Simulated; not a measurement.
# MnPSe3: a trial structure relaxed, part 2 of 2

Aim: relax MnPSe3 from this start, cubic perovskite type (Pm-3m, No. 221), and see where it ends.

DFT PBE, scalar-relativistic, plane waves, PAW. The steps go on from the part before.

## Step 5: Results

This closing draws on all 2 parts. Changes of volume or cell count from the first structure of part 1.

Formation energies count from the elements, computed with the same settings in runs not shown here.

| quantity | value |
| --- | --- |
| cell | a = 4.837 Å, b = 4.837 Å, c = 4.837 Å, α = 90.00°, β = 90.00°, γ = 90.00° |
| space group | Pm-3m (No. 221) |
| volume | 22.63 Å³/atom |
| gap on the mesh | none (metal) |
| formation energy from the elements | +0.506 eV/atom |
| largest moment | 4.73 μB |

The space group stayed Pm-3m, and from the first guess the volume went from 23.87 to 22.63 Å³/atom. The formation energy of +0.51 eV/atom is positive, so the elements lie lower than this structure; another structure of the compound can lie lower. With one magnetic atom in the cell only ferromagnetic order fits, and no U was applied, so an antiferromagnetic state was not tested. Without a U such compounds often come out metallic though many are antiferromagnetic insulators.

Run times: 3 timed runs behind this (inputs of 5 atoms) took 7.3 to 93 s of wall time each, on one thread of virtual AMD Turin (Zen 5). Among them: PBE single point, 7.3 s; PBE cell relaxation, 93 s. This isn't a like-for-like benchmark. The hosts were shared, and the program was a development build.
